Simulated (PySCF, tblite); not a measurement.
# C₈H₁₅NO: Lewis adducts

What do calculations give for the Lewis adducts of C₈H₁₅NO (`CCCCN1CCCC1=O`)?

Programs: tblite 0.8.0 and PySCF 2.14.0, with routines of our own; each step states its level. All values are computed. Atoms count from 0.

## Step 1: The starting structure

25 atoms, charge 0, multiplicity 1; geometry from: start built from the parent or by distance geometry.

## Step 2: Geometry optimisation with GFN2-xTB

Job settings and geometry (Å):

```
{"job": {"kind": "relax", "xc": "GFN2-xTB", "basis": "xTB"}, "charge": 0, "multiplicity": 1}
C      3.301700     0.486100     0.535400
C      1.998100     0.340800    -0.293400
C      1.434800    -1.076900    -0.105600
C      0.180900    -1.292100    -1.003100
N     -0.957200    -0.478500    -0.620600
C     -1.675700    -0.615900     0.604600
C     -2.878000     0.277600     0.405000
C     -2.356900     1.395000    -0.485300
C     -1.263100     0.705200    -1.281000
O     -0.749600     1.165200    -2.272800
H      3.683700     1.497000     0.407300
H      4.040000    -0.229800     0.217100
H      3.083800     0.336000     1.623500
H      2.235200     0.523400    -1.335700
H      1.280100     1.105200     0.058700
H      2.170800    -1.810200    -0.360500
H      1.170900    -1.237300     0.948100
H     -0.141500    -2.361600    -0.893500
H      0.435100    -1.127100    -2.026000
H     -1.926400    -1.655900     0.798200
H     -1.037700    -0.235000     1.431900
H     -3.295900     0.647800     1.356600
H     -3.655800    -0.272500    -0.080900
H     -3.167600     1.747000    -1.155500
H     -1.931400     2.214800     0.092000
```

Command:

```console
> OMP_NUM_THREADS=1 python redox_run.py task.json out
```

One launch serves the whole session: the jobs run in the order shown.

What it wrote:

```text
step      E/eV     max force
  0    -865.36732    2.338
  1    -865.52511    0.691
  2    -865.54416    0.634
  3    -865.56228    0.252
  4    -865.56824    0.145
  5    -865.57414    0.156
  6    -865.57883    0.164
  7    -865.58262    0.115
  8    -865.58486    0.089
  9    -865.58632    0.078
 10    -865.58735    0.063
 11    -865.58820    0.058
 12    -865.58899    0.061
 13    -865.58982    0.064
 14    -865.59060    0.066
 15    -865.59115    0.042
 16    -865.59149    0.032
 17    -865.59176    0.037
 18    -865.59206    0.044
 19    -865.59239    0.044
 20    -865.59269    0.037
 21    -865.59293    0.033
 22    -865.59311    0.032
 23    -865.59325    0.028
 24    -865.59339    0.025
 25    -865.59352    0.027
 26    -865.59365    0.030
 27    -865.59378    0.030
 28    -865.59388    0.017
 29    -865.59397    0.020
 30    -865.59405    0.020
 31    -865.59414    0.025
 32    -865.59421    0.018
 33    -865.59427    0.014
 34    -865.59432    0.015
 35    -865.59438    0.020
 36    -865.59444    0.019
 37    -865.59449    0.015
 38    -865.59453    0.017
 39    -865.59457    0.016
 40    -865.59462    0.015
 41    -865.59466    0.017
 42    -865.59472    0.017
 43    -865.59477    0.019
 44    -865.59485    0.023
 45    -865.59495    0.027
 46    -865.59506    0.028
 47    -865.59516    0.021
 48    -865.59525    0.021
 49    -865.59535    0.019
 50    -865.59544    0.021
 51    -865.59553    0.020
 52    -865.59560    0.017
 53    -865.59565    0.014
 54    -865.59570    0.013
 55    -865.59574    0.012
 56    -865.59578    0.014
 57    -865.59582    0.014
 58    -865.59587    0.015
 59    -865.59592    0.014
 60    -865.59597    0.017
 61    -865.59604    0.020
 62    -865.59612    0.018
 63    -865.59625    0.028
 64    -865.59638    0.028
 65    -865.59649    0.019
 66    -865.59657    0.021
 67    -865.59665    0.020
 68    -865.59674    0.024
 69    -865.59686    0.023
 70    -865.59696    0.015
 71    -865.59702    0.016
 72    -865.59707    0.014
 73    -865.59712    0.017
 74    -865.59718    0.014
 75    -865.59723    0.015
 76    -865.59727    0.015
 77    -865.59730    0.014
 78    -865.59735    0.013
 79    -865.59739    0.013
 80    -865.59744    0.016
 81    -865.59749    0.016
 82    -865.59754    0.012
 83    -865.59758    0.011
 84    -865.59762    0.012
 85    -865.59764    0.011
 86    -865.59766    0.009
```

Relaxation path: (not every step is listed)

| step | energy from step 0 (eV) | largest force (eV/Å) |
| --- | --- | --- |
| 0 | 0.0000 | 2.3377 |
| 1 | -0.1578 | 0.6913 |
| 2 | -0.1768 | 0.6340 |
| 3 | -0.1950 | 0.2516 |
| 4 | -0.2009 | 0.1452 |
| 5 | -0.2068 | 0.1556 |
| 6 | -0.2115 | 0.1644 |
| 7 | -0.2153 | 0.1155 |
| 8 | -0.2175 | 0.0891 |
| 15 | -0.2238 | 0.0424 |
| 22 | -0.2258 | 0.0317 |
| 29 | -0.2267 | 0.0201 |
| 36 | -0.2271 | 0.0191 |
| 43 | -0.2275 | 0.0188 |
| 50 | -0.2281 | 0.0206 |
| 57 | -0.2285 | 0.0136 |
| 64 | -0.2291 | 0.0276 |
| 71 | -0.2297 | 0.0158 |
| 78 | -0.2300 | 0.0135 |
| 81 | -0.2302 | 0.0156 |
| 82 | -0.2302 | 0.0122 |
| 83 | -0.2303 | 0.0110 |
| 84 | -0.2303 | 0.0122 |
| 85 | -0.2303 | 0.0107 |
| 86 | -0.2303 | 0.0086 |

Close pairs (by a distance rule), those that changed most:

| bond | before (Å) | after (Å) | change (Å) |
| --- | --- | --- | --- |
| N4–C8 | 1.390 | 1.350 | -0.039 |
| C0–H12 | 1.120 | 1.088 | -0.031 |
| C0–C1 | 1.552 | 1.523 | -0.028 |
| C3–H18 | 1.067 | 1.093 | +0.026 |
| C3–H17 | 1.122 | 1.097 | -0.026 |
| C2–C3 | 1.557 | 1.531 | -0.026 |
| C2–H15 | 1.070 | 1.092 | +0.022 |
| C5–C6 | 1.511 | 1.533 | +0.021 |

The end geometry stands in the next job.

## Step 3: Vibrational analysis with GFN2-xTB

Job settings and geometry (Å):

```
{"job": {"kind": "ir", "xc": "GFN2-xTB", "basis": "xTB"}, "charge": 0, "multiplicity": 1}
C      3.272400     0.468864     0.598996
C      1.992188     0.322856    -0.213720
C      1.429886    -1.094603    -0.138883
C      0.182118    -1.263527    -1.010134
N     -0.899183    -0.399474    -0.617250
C     -1.596404    -0.560140     0.636524
C     -2.845269     0.312015     0.466896
C     -2.414565     1.355917    -0.561779
C     -1.295906     0.671990    -1.336701
O     -0.832027     1.015841    -2.400793
H      3.651744     1.485626     0.531206
H      4.039366    -0.208258     0.229033
H      3.090812     0.238849     1.647296
H      2.188774     0.572331    -1.257954
H      1.246676     1.030322     0.155409
H      2.184048    -1.804827    -0.483310
H      1.190762    -1.343153     0.898100
H     -0.161234    -2.304201    -0.968649
H      0.416443    -1.007290    -2.046580
H     -1.837298    -1.613655     0.806000
H     -0.976775    -0.209300     1.472430
H     -3.167679     0.752676     1.408261
H     -3.664644    -0.287171     0.068145
H     -3.214627     1.667520    -1.229802
H     -2.001473     2.249083    -0.088280
```

What it wrote:

```text
mode    cm-1     km/mol
  1      39.8      3.67
  2      55.1      0.31
  3      66.3      0.06
  4     134.5      4.20
  5     141.2      1.35
  6     177.4      1.68
  7     222.5      1.18
  8     235.9      0.33
  9     310.0      1.46
 10     312.2      5.99
 11     454.4      7.47
 12     507.2      3.62
 13     549.2     11.85
 14     609.4      2.60
 15     626.3     10.73
 16     763.2      3.43
 17     788.0     11.94
 18     854.4      7.17
 19     863.1      2.19
 20     902.3      4.40
 21     913.0      1.02
 22     956.6      8.56
 23     996.3      0.50
 24    1009.4     27.20
 25    1043.5      4.43
 26    1048.4      3.86
 27    1088.0      2.45
 28    1097.5      0.47
 29    1117.9     14.01
 30    1129.1      3.41
 31    1139.1     14.43
 32    1182.3      6.13
 33    1196.2      2.69
 34    1210.6     23.05
 35    1235.3     22.17
 36    1263.0      3.17
 37    1272.9     39.57
 38    1281.2      9.85
 39    1294.6      8.15
 40    1306.0      2.72
 41    1316.5     15.89
 42    1335.8      3.46
 43    1368.9      1.82
 44    1408.8    136.68
 45    1416.7      0.76
 46    1447.4      3.73
 47    1456.1      2.68
 48    1484.3      6.96
 49    1490.1      0.40
 50    1495.9      0.34
 51    1501.1      0.63
 52    1505.0      2.84
 53    1507.6      1.59
 54    1774.7    609.64
 55    2886.8     41.25
 56    2914.0     53.96
 57    2949.0     38.27
 58    2963.2     12.48
 59    2974.0      7.45
 60    2976.2      4.38
 61    2982.1     46.72
 62    2987.4     45.63
 63    2995.9     35.39
 64    2996.1     46.64
 65    3018.3     34.69
 66    3025.5     63.54
 67    3028.2     22.40
 68    3032.9     53.75
 69    3040.6     33.14
ZPE 578.228  H(298)-E 609.501  G(298)-E 483.525 kJ/mol  S 422.53 J/(mol K)
```

Which atoms move in the most intense modes:

| cm⁻¹ | km/mol | atoms |
| --- | --- | --- |
| 1409 | 136.7 | N4 44 %, C8 18 % |
| 1775 | 609.6 | C8 65 %, O9 31 % |
| 2914 | 54.0 | H17 93 % |
| 2982 | 46.7 | H18 50 %, H16 22 %, H14 20 % |
| 2987 | 45.6 | H15 72 %, H13 12 % |
| 2996 | 46.6 | H22 78 % |
| 3026 | 63.5 | H12 80 % |
| 3033 | 53.8 | H11 76 % |

## Step 4: Geometry optimisation at PBE0-D3(BJ)/ma-def2-SVP

The job, as its differences from that of step 3:

```diff
@@ -1,2 +1,2 @@
-{"job": {"kind": "ir", "xc": "GFN2-xTB", "basis": "xTB"}, "charge": 0, "multiplicity": 1}
+{"job": {"xc": "PBE0", "basis": "ma-def2-SVP", "d3": "d3bj", "grid": 1, "kind": "geom"}, "charge": 0, "multiplicity": 1}
 C      3.272400     0.468864     0.598996
```

What it wrote:

```text
step   0  E = -443.08281288  max force = 0.012292
step   1  E = -443.08486616  max force = 0.002068
step   2  E = -443.08491349  max force = 0.000317
step   3  E = -443.08491939  max force = 0.000569
step   4  E = -443.08492710  max force = 0.000440
optimisation converged
```

Run time: 3.1 min. Hardware: 1 thread of Arm Neoverse V1, shared host; peak memory 1.6 GiB.

Relaxation path:

| step | energy from step 0 (eV) | largest force component (eV/Å) |
| --- | --- | --- |
| 0 | 0.0000 | 0.6321 |
| 1 | -0.0559 | 0.1063 |
| 2 | -0.0572 | 0.0163 |
| 3 | -0.0573 | 0.0293 |
| 4 | -0.0575 | 0.0226 |

Distances of close pairs at the start and the end, largest changes first:

| bond | before (Å) | after (Å) | change (Å) |
| --- | --- | --- | --- |
| N4–C8 | 1.350 | 1.366 | +0.016 |
| C0–H11 | 1.088 | 1.102 | +0.014 |
| C0–H12 | 1.088 | 1.102 | +0.014 |
| C0–H10 | 1.087 | 1.100 | +0.013 |
| C2–H16 | 1.093 | 1.105 | +0.012 |
| C2–H15 | 1.092 | 1.103 | +0.012 |
| C1–H13 | 1.091 | 1.103 | +0.011 |
| C1–H14 | 1.092 | 1.103 | +0.011 |

The final coordinates are the input of the step that follows.

| at the end point | value |
| --- | --- |
| point group (found at 0.08 Å tolerance) | C1 |
| rotational constants (GHz, main isotopes) | 2.085, 0.804, 0.745 |
| dipole moment (D) | 3.95 |

## Step 5: Single point (C₈H₁₅NO): wB97X-D3(BJ)/ma-def2-SVP

Geometry: PBE0-D3(BJ)/ma-def2-SVP.

Job settings and geometry (Å):

```
{"job": {"kind": "sp", "xc": "wB97X", "basis": "ma-def2-SVP", "d3": "d3bj", "grid": 2}, "charge": 0, "multiplicity": 1}
C      3.230272     0.462269     0.621102
C      1.973533     0.318761    -0.223637
C      1.426322    -1.101611    -0.247147
C      0.161960    -1.259883    -1.086583
N     -0.929248    -0.428140    -0.646894
C     -1.530871    -0.550048     0.662054
C     -2.786268     0.322571     0.556173
C     -2.415969     1.355775    -0.503768
C     -1.362112     0.660565    -1.349283
O     -0.954435     1.011537    -2.438347
H      3.609733     1.495089     0.609189
H      4.038188    -0.191138     0.254889
H      3.040355     0.191194     1.672339
H      2.172225     0.646419    -1.257891
H      1.195141     1.003614     0.154236
H      2.188315    -1.789746    -0.651266
H      1.236090    -1.445575     0.785648
H     -0.162665    -2.315380    -1.079904
H      0.357484    -0.977868    -2.132017
H     -1.759279    -1.603641     0.892226
H     -0.846023    -0.183311     1.451340
H     -3.074928     0.759287     1.521838
H     -3.629754    -0.290486     0.203253
H     -3.249596     1.696622    -1.131629
H     -1.946866     2.254965    -0.069487
```

What it wrote:

```text
coarse grid: 20136 points
cycle   1  E = -443.5830502215  dE =  1.845e+00  |g| = 8.340e-01  |ddm| = 5.867e+00
cycle   2  E = -443.4600839252  dE =  1.230e-01  |g| = 1.228e+00  |ddm| = 4.257e+00
cycle   3  E = -443.7387238745  dE = -2.786e-01  |g| = 6.782e-02  |ddm| = 2.782e+00
cycle   4  E = -443.7396834345  dE = -9.596e-04  |g| = 4.632e-02  |ddm| = 1.932e-01
cycle   5  E = -443.7401328811  dE = -4.494e-04  |g| = 7.524e-03  |ddm| = 7.600e-02
cycle   6  E = -443.7401536789  dE = -2.080e-05  |g| = 3.646e-03  |ddm| = 2.731e-02
cycle   7  E = -443.7401583885  dE = -4.710e-06  |g| = 1.123e-03  |ddm| = 1.449e-02
final grid: 192448 points
cycle   8  E = -443.7986669331  dE = -3.381e-05  |g| = 6.283e-03  |ddm| = 7.473e-02
cycle   9  E = -443.7986630890  dE =  3.844e-06  |g| = 8.176e-03  |ddm| = 2.433e-02
cycle  10  E = -443.7986752355  dE = -1.215e-05  |g| = 5.686e-04  |ddm| = 1.274e-02
cycle  11  E = -443.7986753222  dE = -8.667e-08  |g| = 3.001e-04  |ddm| = 1.855e-03
cycle  12  E = -443.7986753489  dE = -2.674e-08  |g| = 6.220e-05  |ddm| = 1.247e-03
cycle  13  E = -443.7986753509  dE = -1.961e-09  |g| = 3.750e-05  |ddm| = 2.802e-04
converged SCF energy = -443.7986753509
```

It took 32 s on 1 thread of Arm Neoverse V1, shared host; peak memory 1.2 GiB.

## Step 6: Optimising the geometry with GFN2-xTB

This step treats C₈H₁₆NO−, `CCCCN1CCC[C@H]1[O-]`.

Job settings and geometry (Å):

```
{"job": {"kind": "relax", "xc": "GFN2-xTB", "basis": "xTB"}, "charge": -1, "multiplicity": 1}
C      3.246500     0.456200     0.615800
C      1.962800     0.327400    -0.246700
C      1.443800    -1.109200    -0.244000
C      0.159500    -1.245300    -1.107200
N     -0.932500    -0.432000    -0.635600
C     -1.541900    -0.551800     0.653300
C     -2.785800     0.328400     0.545200
C     -2.404500     1.364800    -0.498700
C     -1.353100     0.653700    -1.350500
O     -0.963800     1.008900    -2.433000
H      3.602800     1.491100     0.602300
H      4.029700    -0.197900     0.254800
H      3.029200     0.193500     1.688900
H      2.179600     0.644500    -1.266800
H      1.187700     1.020500     0.154700
H      2.181900    -1.787800    -0.630300
H      1.237300    -1.439400     0.788600
H     -0.166200    -2.326800    -1.083400
H      0.355400    -0.972000    -2.123600
H     -1.750000    -1.600800     0.901100
H     -0.853600    -0.170800     1.456500
H     -3.077900     0.764200     1.521100
H     -3.618400    -0.275300     0.225100
H     -3.263600     1.682200    -1.136700
H     -1.945300     2.263700    -0.066300
H     -2.174600     0.146800    -1.912900
```

What it wrote:

```text
step      E/eV     max force
  0    -879.74795   13.217
  1    -881.84109    5.720
  2    -882.48369    2.856
  3    -882.99379    2.122
  4    -883.07784    0.999
  5    -883.17689    0.756
  6    -883.21268    0.515
  7    -883.24849    0.434
  8    -883.26752    0.384
  9    -883.28660    0.423
 10    -883.30573    0.324
 11    -883.31953    0.280
 12    -883.32844    0.195
 13    -883.33576    0.199
 14    -883.34155    0.218
 15    -883.34667    0.175
 16    -883.35056    0.150
 17    -883.35396    0.149
 18    -883.35845    0.160
 19    -883.36477    0.198
 20    -883.37206    0.230
 21    -883.37908    0.190
 22    -883.38471    0.161
 23    -883.38876    0.152
 24    -883.39225    0.122
 25    -883.39527    0.144
 26    -883.39812    0.146
 27    -883.40110    0.149
 28    -883.40399    0.138
 29    -883.40638    0.093
 30    -883.40832    0.094
 31    -883.41000    0.106
 32    -883.41157    0.095
 33    -883.41307    0.084
 34    -883.41466    0.082
 35    -883.41655    0.104
 36    -883.41856    0.113
 37    -883.42030    0.111
 38    -883.42173    0.095
 39    -883.42313    0.096
 40    -883.42486    0.113
 41    -883.42702    0.122
 42    -883.42945    0.125
 43    -883.43182    0.092
 44    -883.43375    0.086
 45    -883.43511    0.081
 46    -883.43606    0.052
 47    -883.43684    0.055
 48    -883.43758    0.058
 49    -883.43828    0.051
 50    -883.43892    0.051
 51    -883.43955    0.055
 52    -883.44027    0.060
 53    -883.44115    0.086
 54    -883.44223    0.079
 55    -883.44349    0.072
 56    -883.44486    0.087
 57    -883.44613    0.084
 58    -883.44715    0.075
 59    -883.44792    0.063
 60    -883.44864    0.052
 61    -883.44943    0.065
 62    -883.45019    0.076
 63    -883.45081    0.054
 64    -883.45136    0.041
 65    -883.45197    0.055
 66    -883.45272    0.064
 67    -883.45351    0.066
 68    -883.45422    0.052
 69    -883.45486    0.058
 70    -883.45557    0.067
 71    -883.45638    0.070
 72    -883.45711    0.061
 73    -883.45756    0.038
 74    -883.45790    0.034
 75    -883.45814    0.030
 76    -883.45843    0.031
 77    -883.45863    0.028
 78    -883.45880    0.025
 79    -883.45895    0.025
 80    -883.45911    0.023
 81    -883.45926    0.027
 82    -883.45938    0.026
 83    -883.45946    0.019
 84    -883.45953    0.017
 85    -883.45960    0.023
 86    -883.45971    0.031
 87    -883.45982    0.027
 88    -883.45991    0.019
 89    -883.45998    0.018
 90    -883.46005    0.019
 91    -883.46013    0.024
 92    -883.46023    0.020
 93    -883.46032    0.019
 94    -883.46039    0.019
 95    -883.46045    0.018
 96    -883.46052    0.017
 97    -883.46059    0.019
 98    -883.46066    0.018
 99    -883.46073    0.017
100    -883.46079    0.018
101    -883.46088    0.018
102    -883.46098    0.020
103    -883.46109    0.021
104    -883.46122    0.023
105    -883.46138    0.027
106    -883.46157    0.030
107    -883.46175    0.031
108    -883.46191    0.028
109    -883.46206    0.031
110    -883.46220    0.027
111    -883.46237    0.018
112    -883.46245    0.018
113    -883.46253    0.017
114    -883.46258    0.017
115    -883.46264    0.014
116    -883.46268    0.015
117    -883.46272    0.015
118    -883.46277    0.018
119    -883.46284    0.022
120    -883.46294    0.022
121    -883.46309    0.024
122    -883.46325    0.028
123    -883.46343    0.030
124    -883.46361    0.030
125    -883.46382    0.034
126    -883.46403    0.044
127    -883.46428    0.041
128    -883.46452    0.034
129    -883.46469    0.023
130    -883.46480    0.026
131    -883.46492    0.020
132    -883.46501    0.021
133    -883.46507    0.014
134    -883.46511    0.013
135    -883.46514    0.010
```

Relaxation path: (not every step is listed)

| step | energy from step 0 (eV) | largest force (eV/Å) |
| --- | --- | --- |
| 0 | 0.0000 | 13.2174 |
| 1 | -2.0931 | 5.7204 |
| 2 | -2.7357 | 2.8561 |
| 3 | -3.2458 | 2.1224 |
| 4 | -3.3299 | 0.9987 |
| 5 | -3.4289 | 0.7560 |
| 6 | -3.4647 | 0.5150 |
| 7 | -3.5005 | 0.4341 |
| 8 | -3.5196 | 0.3840 |
| 20 | -3.6241 | 0.2300 |
| 32 | -3.6636 | 0.0949 |
| 44 | -3.6858 | 0.0859 |
| 56 | -3.6969 | 0.0872 |
| 68 | -3.7063 | 0.0518 |
| 80 | -3.7112 | 0.0231 |
| 92 | -3.7123 | 0.0197 |
| 104 | -3.7133 | 0.0233 |
| 116 | -3.7147 | 0.0150 |
| 128 | -3.7166 | 0.0345 |
| 130 | -3.7169 | 0.0258 |
| 131 | -3.7170 | 0.0201 |
| 132 | -3.7171 | 0.0208 |
| 133 | -3.7171 | 0.0137 |
| 134 | -3.7172 | 0.0134 |
| 135 | -3.7172 | 0.0099 |

Close pairs (by a distance rule), those that changed most:

| bond | before (Å) | after (Å) | change (Å) |
| --- | --- | --- | --- |
| N4–C8 | 1.366 | 1.534 | +0.168 |
| C8–O9 | 1.204 | 1.274 | +0.070 |
| C8–H25 | 1.117 | 1.175 | +0.057 |
| C7–C8 | 1.529 | 1.575 | +0.046 |
| C0–H12 | 1.126 | 1.089 | -0.037 |
| C0–C1 | 1.552 | 1.525 | -0.027 |
| C7–H23 | 1.116 | 1.090 | -0.026 |
| C3–H18 | 1.071 | 1.096 | +0.026 |

The next job starts from the end point, and lists it.

## Step 7: Vibrational analysis with GFN2-xTB

Job settings and geometry (Å):

```
{"job": {"kind": "ir", "xc": "GFN2-xTB", "basis": "xTB"}, "charge": -1, "multiplicity": 1}
C      3.365767     0.322837     0.773869
C      2.167164     0.325072    -0.168394
C      1.496082    -1.039760    -0.263770
C      0.206456    -0.953556    -1.086154
N     -0.739696    -0.032072    -0.536783
C     -1.521182    -0.508242     0.566310
C     -2.707026     0.469434     0.674154
C     -2.694773     1.248123    -0.639714
C     -1.745543     0.433890    -1.597215
O     -1.237091     1.015735    -2.610382
H      3.830718     1.307037     0.813047
H      4.114952    -0.396431     0.441808
H      3.059415     0.049492     1.782821
H      2.482059     0.634976    -1.166302
H      1.413602     1.036827     0.168590
H      2.173929    -1.765051    -0.726816
H      1.259251    -1.399852     0.742168
H     -0.221329    -1.977624    -1.193909
H      0.426188    -0.565634    -2.087501
H     -1.897409    -1.543585     0.392214
H     -0.926997    -0.531100     1.491435
H     -2.586330     1.131711     1.536195
H     -3.643133    -0.079775     0.806699
H     -3.687539     1.359452    -1.076806
H     -2.253208     2.236468    -0.513114
H     -2.349148    -0.541420    -1.850670
```

What it wrote:

```text
mode    cm-1     km/mol
  1      39.2      6.98
  2      53.7      0.91
  3      64.2      0.67
  4      77.5      1.66
  5     134.8      7.94
  6     179.3      6.96
  7     227.8      0.43
  8     270.2      0.83
  9     279.0      3.25
 10     334.4      1.66
 11     434.1      2.63
 12     506.4      3.23
 13     522.8      2.46
 14     571.4      5.11
 15     605.5     20.01
 16     725.0    117.05
 17     783.6     19.57
 18     804.0     12.23
 19     867.1      0.90
 20     886.4     57.69
 21     904.5     23.15
 22     944.0     34.26
 23     955.0     45.65
 24     988.2      1.50
 25    1004.5     28.60
 26    1048.6     18.75
 27    1051.6     45.71
 28    1083.3      0.29
 29    1094.1      5.86
 30    1126.0     18.86
 31    1143.7     23.95
 32    1160.7     29.40
 33    1183.8      5.04
 34    1213.9      7.20
 35    1221.4     14.84
 36    1235.0     11.32
 37    1240.8     14.51
 38    1252.1     31.43
 39    1272.8    110.48
 40    1278.6     11.97
 41    1294.5      6.28
 42    1305.6     19.40
 43    1324.9     26.52
 44    1337.7     38.13
 45    1348.1    152.46
 46    1363.3      3.35
 47    1405.5      0.11
 48    1415.9    394.93
 49    1463.7      9.92
 50    1479.1      2.71
 51    1492.9      2.37
 52    1497.3      2.90
 53    1498.7      7.77
 54    1510.3      6.95
 55    1512.5      0.44
 56    1516.3      0.23
 57    1989.2    560.57
 58    2643.9     62.34
 59    2667.6    348.58
 60    2845.9    125.86
 61    2915.8     42.14
 62    2918.4     95.98
 63    2925.6     71.64
 64    2943.8     83.16
 65    2946.9     77.92
 66    2970.3    167.66
 67    2983.3     22.23
 68    2990.6     78.67
 69    2994.3     57.77
 70    3008.0     94.73
 71    3014.6     52.22
 72    3015.9     55.66
ZPE 594.003  H(298)-E 625.921  G(298)-E 498.591 kJ/mol  S 427.07 J/(mol K)
```

Which atoms move in the most intense modes:

| cm⁻¹ | km/mol | atoms |
| --- | --- | --- |
| 725 | 117.0 | C8 27 %, N4 19 % |
| 1273 | 110.5 | H25 54 % |
| 1348 | 152.5 | H25 32 %, O9 22 %, C8 18 %, H18 13 % |
| 1416 | 394.9 | H25 54 %, C8 32 % |
| 1989 | 560.6 | H25 95 % |
| 2668 | 348.6 | H17 79 %, H19 14 % |
| 2846 | 125.9 | H20 90 % |
| 2970 | 167.7 | H23 77 % |

(Continued in part 2 of 2.)
